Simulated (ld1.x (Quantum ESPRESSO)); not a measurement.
# Pseudopotential generation for Yb: PAW, PBE

Task: generate the file, and judge it by its errors in other configurations, its logarithmic derivatives, its ghosts and its cutoff.

The numbers are computed with ld1.x (Quantum ESPRESSO) 7.5 (PBE, scalar-relativistic, spin-unpolarised reference atom).

**1. Starting point**

Typed settings, in words:

```
element                 : ytterbium (Yb, Z = 70)
type                    : PAW
frozen core             : [Kr] 4d10
valence charge          : 24
reference configuration : 4f14 5s2 5p6 5d0 6s0 6p0 (charge +2)
partial waves           : 5s (bound): rcut 1.60, rcutus 2.25 bohr; 6s (bound, empty): rcut 1.60, rcutus 2.25 bohr; 5p (bound): rcut 1.85, rcutus 1.95 bohr; 6p (bound, empty): rcut 1.85, rcutus 1.95 bohr; 5d (bound, empty): rcut 2.60, rcutus 2.90 bohr; 5d channel at -0.05 Ry: rcut 2.60, rcutus 2.90 bohr; 4f (bound): rcut 0.55, rcutus 0.75 bohr; 4f channel at 1.55 Ry: rcut 0.55, rcutus 0.75 bohr
local potential         : all-electron potential smoothed inside 1.50 bohr (lloc = -1)
core correction         : Bessel-smoothed model core inside 0.45 bohr
augmentation charge     : BESSEL, radius 0.45 bohr
```

The outer shells as boxes (Hund's rule for the drawing; the calculation is spin-unpolarised):

```
[Kr] core
4d [↑↓][↑↓][↑↓][↑↓][↑↓]
4f [↑↓][↑↓][↑↓][↑↓][↑↓][↑↓][↑↓]
5s [↑↓]
5p [↑↓][↑↓][↑↓]
5d [  ][  ][  ][  ][  ]
6s [  ]
6p [  ][  ][  ]
```

**2. Generation**

Contents of Yb.in:

```
 &input
   title='Yb', zed=70., rel=1, dft='PBE', iswitch=3,
   config='[Xe] 4f14 5d0 6s0 6p0',
   nld=4, rlderiv=3.15, eminld=-7.0, emaxld=5.0, deld=0.02
 /
 &inputp
   pseudotype=3, lpaw=.true., tm=.true., lloc=-1, rcloc=1.50,
   nlcc=.true., new_core_ps=.true., rcore=0.45,
   which_augfun='BESSEL', rmatch_augfun=0.45,
   file_pseudopw='Yb.UPF', file_wfcaegen='ae.wfc', file_wfcncgen='nc.wfc', file_beta='beta', file_chi='chi', file_wfcusgen='us.wfc'
 /
8
5S  1  0   2.00   0.00  1.60  2.25  0.0
6S  2  0   0.00   0.00  1.60  2.25  0.0
5P  2  1   6.00   0.00  1.85  1.95  0.0
6P  3  1   0.00   0.00  1.85  1.95  0.0
5D  3  2   0.00   0.00  2.60  2.90  0.0
5D  3  2   0.00  -0.05  2.60  2.90  0.0
4F  4  3  14.00   0.00  0.55  0.75  0.0
4F  4  3   0.00   1.55  0.55  0.75  0.0
 &test
   configts(1)='4f14 5s2 5p6 5d0 6s0 6p0'
 /
```

Run with:

```bash
$ ld1.x < Yb.in > Yb.out
```

The output, Yb.out (without the banner and most projector matrices):

```text
     Program LD1 v.7.5
     --------------------------- All-electron run ----------------------------

     Yb
     scalar relativistic calculation

     atomic number is 70.00
     dft =PBE   lsd =0 sic =0 latt =0  beta=0.20 tr2=1.0E-14
     Exchange-correlation= PBE
                           (   1   4   3   4   0   0   0)
     mesh =1269 r(mesh) =  99.63413 a.u. xmin = -7.00 dx = 0.01250
     1 Ry =  13.60569312 eV, c = 137.03599908

     n l     nl                  e(Ry)          e(Ha)          e(eV)
     1 0     1S 1( 2.00)     -4502.5656     -2251.2828    -61260.5253
     2 0     2S 1( 2.00)      -763.7302      -381.8651    -10391.0783
     2 1     2P 1( 6.00)      -673.1642      -336.5821     -9158.8653
     3 0     3S 1( 2.00)      -172.9687       -86.4843     -2353.3584
     3 1     3P 1( 6.00)      -145.6731       -72.8365     -1981.9833
     4 0     4S 1( 2.00)       -34.8882       -17.4441      -474.6777
     4 1     4P 1( 6.00)       -25.9320       -12.9660      -352.8232
     3 2     3D 1(10.00)      -112.4673       -56.2336     -1530.1955
     5 0     5S 1( 2.00)        -5.1246        -2.5623       -69.7231
     5 1     5P 1( 6.00)        -3.0981        -1.5491       -42.1518
     4 2     4D 1(10.00)       -14.1502        -7.0751      -192.5235
     4 3     4F 1(14.00)        -1.2961        -0.6480       -17.6339
     5 2     5D 1( 0.00)        -0.9834        -0.4917       -13.3801
     6 0     6S 1( 0.00)        -1.1213        -0.5606       -15.2555
     6 1     6P 1( 0.00)        -0.7682        -0.3841       -10.4523

     final scf error:  2.8E-15 reached in  35 iterations

     Etot =  -28118.238054 Ry,  -14059.119027 Ha, -382568.118120 eV

     Ekin =   30646.788537 Ry,   15323.394269 Ha,  416970.800042 eV
     Encl =  -69148.372326 Ry,  -34574.186163 Ha, -940811.533821 eV
     Eh   =   10968.309603 Ry,    5484.154802 Ha,  149231.454542 eV
     Exc  =    -584.963869 Ry,    -292.481934 Ha,   -7958.838884 eV

     normalization and overlap integrals

     s(1S/1S) =  1.000000  <r> =   0.0197  <r2> =    0.0005  r(max) =   0.0123
     s(2S/2S) =  1.000000  <r> =   0.0833  <r2> =    0.0082  r(max) =   0.0708
     s(2P/2P) =  1.000000  <r> =   0.0741  <r2> =    0.0067  r(max) =   0.0572
     s(3S/3S) =  1.000000  <r> =   0.2167  <r2> =    0.0537  r(max) =   0.1997
     s(3P/3P) =  1.000000  <r> =   0.2162  <r2> =    0.0542  r(max) =   0.1972
     s(4S/4S) =  1.000000  <r> =   0.4879  <r2> =    0.2688  r(max) =   0.4557
     s(4P/4P) =  1.000000  <r> =   0.5183  <r2> =    0.3058  r(max) =   0.4790
     s(3D/3D) =  1.000000  <r> =   0.1961  <r2> =    0.0451  r(max) =   0.1595
     s(5S/5S) =  1.000000  <r> =   1.2073  <r2> =    1.6428  r(max) =   1.0661
     s(5P/5P) =  1.000000  <r> =   1.4402  <r2> =    2.3631  r(max) =   1.2386
     s(4D/4D) =  1.000000  <r> =   0.5602  <r2> =    0.3646  r(max) =   0.4912
     s(4F/4F) =  1.000000  <r> =   0.7802  <r2> =    0.8353  r(max) =   0.4851
     s(5D/5D) =  1.000000  <r> =   2.4237  <r2> =    6.9460  r(max) =   1.8478
     s(6S/6S) =  1.000000  <r> =   3.2266  <r2> =   11.6436  r(max) =   2.8980
     s(6P/6P) =  1.000000  <r> =   4.0229  <r2> =   18.1451  r(max) =   3.5841

     ------------------------ End of All-electron run ------------------------

     --------------------- Generating PAW atomic setup --------------------

      Generating local potential from pseudized AE potential:
      Matching radius rcloc =   1.5000

      Local pseudo, rcloc= 1.494 Estimated cut-off energy=    10.78 Ry

      Computing core charge for nlcc:

       r > 0.45 : true rho core
      Core charge pseudized with two Bessel functions
      Integrated core pseudo-charge :  21.01
      Wfc-us  5S rcutus= 2.229  Estimated cut-off energy=    11.46 Ry
      Wfc-us  6S rcutus= 2.229  Estimated cut-off energy=    23.52 Ry
      Wfc-us  5P rcutus= 1.967  Estimated cut-off energy=    21.43 Ry
      Wfc-us  6P rcutus= 1.967  Estimated cut-off energy=    37.34 Ry
      Wfc-us  5D rcutus= 2.934  Estimated cut-off energy=    13.44 Ry
      Wfc-us  5D rcutus= 2.934  Estimated cut-off energy=    22.63 Ry
      Wfc-us  4F rcutus= 0.742  Estimated cut-off energy=   282.89 Ry
      Wfc-us  4F rcutus= 0.742  Estimated cut-off energy=   297.17 Ry

     Required augmentation: BESSEL   radius:    0.450000
     Suggested rho cutoff for augmentation: 763.43 Ry

     Estimated PAW energy =-1010.080147 Ryd

     The PAW screened D coefficients
     5.72047     6.89375     0.00000     0.00000     0.00000     0.00000
     0.00000     0.00000
     6.89375     5.79848     0.00000     0.00000     0.00000     0.00000
     0.00000     0.00000
     0.00000     0.00000     2.10537     1.16384     0.00000     0.00000
     0.00000     0.00000
     0.00000     0.00000     1.16384     0.52578     0.00000     0.00000
     0.00000     0.00000
     0.00000     0.00000     0.00000     0.00000    -0.13849     0.12426
     0.00000     0.00000
     0.00000     0.00000     0.00000     0.00000     0.12426     0.16779
     0.00000     0.00000
     0.00000     0.00000     0.00000     0.00000     0.00000     0.00000
   -16.30800   -10.23401
     0.00000     0.00000     0.00000     0.00000     0.00000     0.00000
   -10.23401    -6.51525

     The PAW descreened D coefficients (US)
     1.41274    -9.28198     0.00000     0.00000     0.00000     0.00000
     0.00000     0.00000
    -9.28198    -9.78161     0.00000     0.00000     0.00000     0.00000
     0.00000     0.00000
     0.00000     0.00000    -1.64474    -2.33044     0.00000     0.00000
     0.00000     0.00000
     0.00000     0.00000    -2.33044    -1.60282     0.00000     0.00000
     0.00000     0.00000
     0.00000     0.00000     0.00000     0.00000     7.62149     2.28389
     0.00000     0.00000
     0.00000     0.00000     0.00000     0.00000     2.28389    -1.63288
     0.00000     0.00000
     0.00000     0.00000     0.00000     0.00000     0.00000     0.00000
   -11.41013    -6.65855
     0.00000     0.00000     0.00000     0.00000     0.00000     0.00000
    -6.65855    -3.91100

     ------------------- End of pseudopotential generation -------------------

     [... the all-electron block is printed once more ...]


     Computing logarithmic derivative in   3.14330
     Computing logarithmic derivative in   3.14330
     Computing the partial wave expansion
     R is outside the sphere for l=    0 j= 0.00
     R is outside the sphere for l=    0 j= 0.00
     R is outside the sphere for l=    1 j= 0.00
     R is outside the sphere for l=    1 j= 0.00
     R is outside the sphere for l=    2 j= 0.00
     R is outside the sphere for l=    2 j= 0.00
     R is outside the sphere for l=    3 j= 0.00
     R is outside the sphere for l=    3 j= 0.00

     ---------------------- Testing the pseudopotential ----------------------

     Yb
     scalar relativistic calculation

     atomic number is 70.00   valence charge is 24.00
     dft = SLA  PW   PBX  PBC   lsd =0 sic =0 latt =0  beta=0.20 tr2=1.0E-14
     mesh =1269 r(mesh) =  99.63413 xmin = -7.00 dx = 0.01250

     n l     nl             e AE (Ry)        e PS (Ry)    De AE-PS (Ry)
     4 3     4F   1(14.00)       -1.29606       -1.29609        0.00003
     1 0     5S   1( 2.00)       -5.12455       -5.12457        0.00002
     2 1     5P   1( 6.00)       -3.09810       -3.09812        0.00002
     3 2     5D   1( 0.00)       -0.98342       -0.98343        0.00002
     2 0     6S   1( 0.00)       -1.12126       -1.12128        0.00001
     3 1     6P   1( 0.00)       -0.76823       -0.76831        0.00008

     eps = 4.8E-15  iter = 26

     Etot =  -28118.238054 Ry,  -14059.119027 Ha, -382568.118120 eV
     Etotps = -1010.080159 Ry,    -505.040079 Ha,  -13742.840671 eV

     Ekin =     891.295122 Ry,     445.647561 Ha,   12126.687909 eV
     Encl =   -1771.397799 Ry,    -885.698899 Ha,  -24101.094845 eV
     Ehrt =     454.986337 Ry,     227.493169 Ha,    6190.404483 eV
     Ecxc =    -584.963820 Ry,    -292.481910 Ha,   -7958.838217 eV
     (Ecc =     -75.456166 Ry,     -37.728083 Ha,   -1026.633440 eV)

     ---------------------- End of pseudopotential test ----------------------
```

It took 1.9 s on 1 thread of Neoverse-V1, shared host. (Generation and the later configuration tests together.)

Partial waves on a coarse radial grid (AE all-electron, PS pseudo):

```csv
r (bohr),6s AE,6s PS,4f AE,4f PS
0.145,0.1274,0.2865,0.2894,0.0312
0.290,-0.1041,0.5373,0.8859,0.3361
0.435,-0.1743,0.7228,1.1384,0.8694
0.580,0.0238,0.8240,1.1151,1.0963
0.725,0.2201,0.8350,0.9885,0.9885
0.870,0.3149,0.7632,0.8441,0.8441
1.015,0.3104,0.6263,0.7116,0.7116
1.160,0.2371,0.4485,0.5984,0.5984
1.305,0.1254,0.2549,0.5039,0.5039
1.450,-0.0020,0.0670,0.4258,0.4258
1.595,-0.1297,-0.1002,0.3611,0.3611
1.740,-0.2484,-0.2400,0.3074,0.3074
1.885,-0.3529,-0.3523,0.2627,0.2627
2.030,-0.4409,-0.4413,0.2253,0.2253
2.175,-0.5121,-0.5121,0.1938,0.1938
2.320,-0.5669,-0.5669,0.1673,0.1673
2.465,-0.6068,-0.6068,0.1447,0.1447
2.610,-0.6332,-0.6332,0.1256,0.1256
2.755,-0.6477,-0.6477,0.1091,0.1091
2.900,-0.6518,-0.6518,0.0950,0.0950
3.045,-0.6471,-0.6471,0.0827,0.0827
3.190,-0.6351,-0.6351,0.0722,0.0722
3.335,-0.6172,-0.6172,0.0630,0.0630
3.480,-0.5945,-0.5945,0.0549,0.0549
3.625,-0.5684,-0.5684,0.0479,0.0479
3.770,-0.5398,-0.5398,0.0418,0.0418
```

**3. Testing the new file in other configurations**

Contents of Yb.test.in:

```
 &input
   title='Yb', zed=70., rel=1, dft='PBE', iswitch=2,
   config='[Xe] 4f14 5d0 6s0 6p0'
 /
 &test
   file_pseudo='Yb.UPF', nconf=8,
   configts(1)='4f14 5s2 5p6 5d0 6s0 6p0',
   configts(2)='4f14 5s2 5p6 5d0 6s2 6p0',
   configts(3)='4f14 5s2 5p6 5d0 6s1 6p0',
   configts(4)='4f13 5s2 5p6 5d0 6s0 6p0',
   configts(5)='4f13 5s2 5p6 5d1 6s1 6p0',
   configts(6)='4f14 5s2 5p6 5d0.5 6s1.5 6p0',
   configts(7)='4f14 5s2 5p6 5d0 6s1 6p1',
   configts(8)='4f12 5s2 5p6 5d0 6s0 6p0'
 /
```

Run with:

```bash
$ ld1.x < Yb.test.in > Yb.test.out
```

Yb.test.out, the pseudopotential blocks:

```text
     ---------------------- Testing the pseudopotential ----------------------

     Yb
     scalar relativistic calculation

     atomic number is 70.00   valence charge is 24.00
     dft =SLA  PW   PBX  PBC   lsd =0 sic =0 latt =0  beta=0.20 tr2=1.0E-14
     mesh =1269 r(mesh) =  99.63413 xmin = -7.00 dx = 0.01250

     n l     nl             e AE (Ry)        e PS (Ry)    De AE-PS (Ry)
     4 3     4F   1(14.00)       -1.29606       -1.29609        0.00003
     1 0     5S   1( 2.00)       -5.12455       -5.12457        0.00002
     2 1     5P   1( 6.00)       -3.09810       -3.09812        0.00002
     3 2     5D   1( 0.00)       -0.98342       -0.98343        0.00002
     2 0     6S   1( 0.00)       -1.12126       -1.12128        0.00001
     3 1     6P   1( 0.00)       -0.76823       -0.76831        0.00008

     eps = 7.8E-15  iter = 25

     Etot =  -28118.238053 Ry,  -14059.119027 Ha, -382568.118113 eV
     Etotps = -1010.080158 Ry,    -505.040079 Ha,  -13742.840663 eV

     Ekin =     891.295121 Ry,     445.647560 Ha,   12126.687896 eV
     Encl =   -1771.397797 Ry,    -885.698898 Ha,  -24101.094821 eV
     Ehrt =     454.986337 Ry,     227.493169 Ha,    6190.404477 eV
     Ecxc =    -584.963819 Ry,    -292.481910 Ha,   -7958.838216 eV
     (Ecc =     -75.456166 Ry,     -37.728083 Ha,   -1026.633440 eV)

     ---------------------- End of pseudopotential test ----------------------
```

7 tests gave no usable energy difference (4f14 5s2 5p6 5d0 6s2 6p0; 4f14 5s2 5p6 5d0 6s1 6p0; 4f13 5s2 5p6 5d0 6s0 6p0; 4f13 5s2 5p6 5d1 6s1 6p0; others); the test run stopped with "negative rho".

**4. Does it scatter like the atom?**

Taken from the files of the generation run. The phase is arctan(r·u′/u) with u = r·R, unwrapped, with energies in Ry. A pole is an energy at which the radial function vanishes at the test radius. The pseudo phase is shifted by a multiple of π to meet the all-electron one at the reference energy. Levels narrower than the energy grid can be missing from the poles. Left out: d, where the overlap operator is not positive , so their phases aren't trusted. The last column is the largest difference on the grid between −1 and +1 Ry.

| channel | radius (bohr) | reference (Ry) | poles AE | poles PS | window around the reference with phases within 0.05 rad (Ry) | largest difference near zero (rad) |
| --- | --- | --- | --- | --- | --- | --- |
| s | 3.14 | -1.12 | -5.11, 0.46 | -5.11, 0.45 | below 2.5 | 0.002 |
| p | 3.14 | -0.77 | -3.04, 1.68 | -3.04, 1.69 | below 4.3 | 0.000 |
| f | 3.14 | -1.30 | -1.28, 2.09 | -1.28, 2.09 | the whole range | 0.000 |

Phases (rad) along the scan:

```csv
E (Ry),s AE,s PS,f AE,f PS
-7.00,1.432,1.432,1.448,1.448
-6.48,1.424,1.424,1.443,1.443
-5.96,1.414,1.414,1.438,1.438
-5.44,1.397,1.397,1.431,1.431
-4.92,-1.731,-1.731,1.423,1.423
-4.40,-1.758,-1.758,1.415,1.415
-3.88,-1.781,-1.781,1.404,1.404
-3.36,-1.812,-1.812,1.391,1.391
-2.84,-1.859,-1.859,1.373,1.373
-2.32,-1.943,-1.943,1.350,1.350
-1.80,-2.147,-2.148,1.314,1.314
-1.28,-3.004,-3.004,-1.618,-1.618
-0.76,-4.266,-4.266,-1.927,-1.927
-0.24,-4.569,-4.570,-2.109,-2.109
0.28,-4.685,-4.686,-2.754,-2.754
0.80,-4.756,-4.758,-4.122,-4.122
1.32,-4.816,-4.821,-4.525,-4.525
1.84,-4.885,-4.897,-4.668,-4.668
2.36,-4.993,-5.031,-4.755,-4.755
2.88,-5.255,-5.460,-4.836,-4.836
3.40,-6.345,-7.028,-4.955,-4.955
3.92,-7.374,-7.563,-5.282,-5.280
4.44,-7.617,-7.709,-6.862,-6.858
4.96,-7.714,-7.779,-7.546,-7.545
```

**5. Cutoff and ghost test in a Bessel basis**

This step uses the generator's waves and projectors in a separate script. Basis: spherical Bessel functions vanishing at 20 bohr, q² up to the cutoff; potential fixed at the reference.

No cutoffs are read. The overlap operator is not positive in d (lowest eigenvalue -0.329), so the test is not defined there. The ghost test is not conclusive.

**6. Results**

```
                                                quantity                        value
                                                 cutoffs               not determined
                                            bound ghosts               not determined
                                     configuration tests  no usable energy difference
largest phase difference near zero energy, channels read                    0.002 rad
         lowest eigenvalue of the overlap (Bessel basis)                   -0.329 (d)
```

**Reading.** The overlap operator is not positive definite in d, so a plane-wave run would break down once the basis is large enough. The test run broke off, so later configurations gave nothing; no test gave an energy difference. No cutoffs are read. Ghosts could not be judged. Near zero energy the phases of the channels with partial waves that could be evaluated agree within 0.002 rad. All of this concerns the isolated atom, not yet a solid.
